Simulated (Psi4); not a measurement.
# FNO-MP3/6-31G(d,p) (Cholesky decomposition, Cartesian functions) run of GaH3S (SMILES [SH][GaH2])

What is the energy change on altering one bond length of GaH3S at FNO-MP3/6-31G** (Cholesky decomposition, Cartesian functions)? 

The results are computed with Psi4 1.11.

2 further runs of the same task are left out: 1 for a known fault of the program, 1 set aside as unsound or not needed.

## (1) The system as given

GaH3S has 5 atoms, charge 0, and is taken as a singlet. SMILES: `[SH][GaH2]`. The coordinates come from a PBE0-D4/def2-TZVP relaxation.

Bond lengths: S1–Ga2 2.199 Å, S1–H3 1.343 Å, Ga2–H4 1.559 Å, Ga2–H5 1.560 Å. Angles: S1–Ga2–H4 115.2°, S1–Ga2–H5 118.1°, Ga2–S1–H3 95.0°, H4–Ga2–H5 126.7°.

## (2) A single-point energy at FNO-MP3/6-31G(d,p) (Cholesky decomposition, Cartesian functions)

input.dat

```
memory 1.6 GB

molecule molecule1 {
  0 1
  S      0.039000    -1.453300     0.684400
  Ga    -0.329300     0.433200    -0.383400
  H      1.263800    -1.108400     1.113300
  H     -1.711200     0.532500    -1.097900
  H      0.787500     1.522400    -0.357800
}

set basis 6-31G**
set scf_type cd
set freeze_core true
set mp_type conv

E, wfn = energy("fno-mp3", return_wfn=True)
```

Command:

```console
psi4 -i input.dat -o output.dat -n 1
```

output.dat:

```text
[...]
  Running in c1 symmetry.
[...]
  Nuclear repulsion =  158.606457624411775
[...]
  Multiplicity = 1
[...]
  Nalpha       = 25
  Nbeta        = 25
[...]
    Number of basis functions: 69
[...]
   @RHF iter   1: -2320.48425752269122   -2.61318e+00   4.03750e-02 ADIIS/DIIS
[...]
   @RHF iter  12: -2322.24726523001709   -3.63798e-12   3.92438e-09 DIIS
[...]
    Orbital Energies [Eh]
    ---------------------
    Doubly Occupied:
       1A   -378.860212     2A    -91.935285     3A    -48.234882
       4A    -42.567362     5A    -42.564462     6A    -42.563790
       7A     -8.947878     8A     -6.630561     9A     -6.629208
      10A     -6.627820    11A     -6.442993    12A     -4.537286
      13A     -4.532355    14A     -4.530635    15A     -1.226841
      16A     -1.223621    17A     -1.220370    18A     -1.219424
      19A     -1.217681    20A     -0.950238    21A     -0.603681
      22A     -0.532981    23A     -0.443497    24A     -0.416017
      25A     -0.380052
[...]
  @RHF Final Energy: -2322.24726523001709
   => Energetics <=
    Nuclear Repulsion Energy =            158.6064576244117745
    One-Electron Energy =               -3551.6291810815810095
    Two-Electron Energy =                1070.7754582271518302
    Total Energy =                      -2322.2472652300175469
[...]
 Multipole Moments:
 ------------------------------------------------------------------------------------
     Multipole            Electronic (a.u.)      Nuclear  (a.u.)        Total (a.u.)
 ------------------------------------------------------------------------------------
 L = 1.  Multiply by 2.5417464519 to convert [e a0] to [Debye]
 Dipole X            :         -1.4675256            1.7221989            0.2546734
 Dipole Y            :          3.1337151           -2.5438084            0.5899067
 Dipole Z            :         -2.1869730            2.0316173           -0.1553558
 Magnitude           :                                                    0.6610475
[...]
      * MP2 total energy:                  -2322.631605625589
[...]
      * MP2 total energy:                  -2322.631605625589
[...]
      * MP3 total energy:                  -2322.626930628099
[...]
```

Run time: 4.2 s. Hardware: 1 thread of INTEL XEON PLATINUM 8581C at 2.30GHz (Emerald Rapids), shared host; peak memory 0.36 GiB.

## (3) The distorted shape, same level

calc.dat

```
memory 1600 MB

molecule m {
  S      0.33477821    -2.76510018     1.42831737
  Ga    -0.36120792     0.79986816    -0.58953219
  H      2.64931477    -2.11333364     2.23882090
  H     -3.23369934     1.00627916    -2.07473031
  H      1.74923822     2.85815785    -0.54115520
  units bohr
}

set basis 6-31G**
set scf_type cd
set freeze_core true
set mp_type conv

E, wfn = energy('fno-mp3', return_wfn=True)
```

Command:

```console
psi4 -i calc.dat -o calc.out -n 1
```

calc.out:

```text
[...]
  Running in c1 symmetry.
[...]
  Nuclear repulsion =  157.537718289621722
[...]
  Multiplicity = 1
[...]
  Nalpha       = 25
  Nbeta        = 25
[...]
    Number of basis functions: 69
[...]
   @RHF iter   1: -2320.45889874726663   -2.67752e+00   4.04323e-02 DIIS/ADIIS
[...]
   @RHF iter  12: -2322.24200127735276   -1.36424e-12   3.63361e-09 DIIS
[...]
    Orbital Energies [Eh]
    ---------------------
    Doubly Occupied:
       1A   -378.866127     2A    -91.938378     3A    -48.239862
       4A    -42.572426     5A    -42.569565     6A    -42.568976
       7A     -8.950930     8A     -6.633590     9A     -6.632259
      10A     -6.630839    11A     -6.447796    12A     -4.542386
      13A     -4.537445    14A     -4.535216    15A     -1.231691
      16A     -1.228621    17A     -1.225331    18A     -1.223914
      19A     -1.222079    20A     -0.952967    21A     -0.595756
      22A     -0.535292    23A     -0.430002    24A     -0.417938
      25A     -0.382642
[...]
  @RHF Final Energy: -2322.24200127735276
   => Energetics <=
    Nuclear Repulsion Energy =            157.5377182896217221
    One-Electron Energy =               -3549.3353819711369397
    Two-Electron Energy =                1069.5556624041619216
    Total Energy =                      -2322.2420012773532108
[...]
 Multipole Moments:
 ------------------------------------------------------------------------------------
     Multipole            Electronic (a.u.)      Nuclear  (a.u.)        Total (a.u.)
 ------------------------------------------------------------------------------------
 L = 1.  Multiply by 2.5417464519 to convert [e a0] to [Debye]
 Dipole X            :         -1.2198319            1.5877169            0.3678850
 Dipole Y            :          3.1026218           -2.5341445            0.5684773
 Dipole Z            :         -2.0525920            1.9620844           -0.0905076
 Magnitude           :                                                    0.6831526
[...]
      * MP2 total energy:                  -2322.625258857755
[...]
      * MP2 total energy:                  -2322.625258857755
[...]
      * MP3 total energy:                  -2322.621136330511
[...]
```

Wall time 4.5 s (1 thread of INTEL XEON PLATINUM 8581C at 2.30GHz (Emerald Rapids), shared host); peak memory 0.35 GiB.

## (4) Results

At FNO-MP3/6-31G** (Cholesky decomposition, Cartesian functions), 14 core orbitals frozen:

```
                                                          quantity           value
                                         first shape: total energy  -2322.62693 Eh
                  first shape: HOMO energy (Hartree–Fock orbitals)       -10.34 eV
                  first shape: LUMO energy (Hartree–Fock orbitals)         1.13 eV
                first shape: HOMO–LUMO gap (Hartree–Fock orbitals)        11.47 eV
         first shape: correlation energy (14 core orbitals frozen)      -379.7 mEh
                                     distorted shape: total energy  -2322.62114 Eh
              distorted shape: HOMO energy (Hartree–Fock orbitals)       -10.41 eV
              distorted shape: LUMO energy (Hartree–Fock orbitals)         1.09 eV
            distorted shape: HOMO–LUMO gap (Hartree–Fock orbitals)        11.51 eV
     distorted shape: correlation energy (14 core orbitals frozen)      -379.1 mEh
energy change with the Ga2–H4 bond stretched from 1.559 to 1.715 Å        0.158 eV
```

What this shows: With the Ga2–H4 bond stretched from 1.559 to 1.715 Å the energy rises by 0.16 eV (15.2 kJ/mol). The first shape isn't relaxed at this level, so the change isn't measured from a minimum.
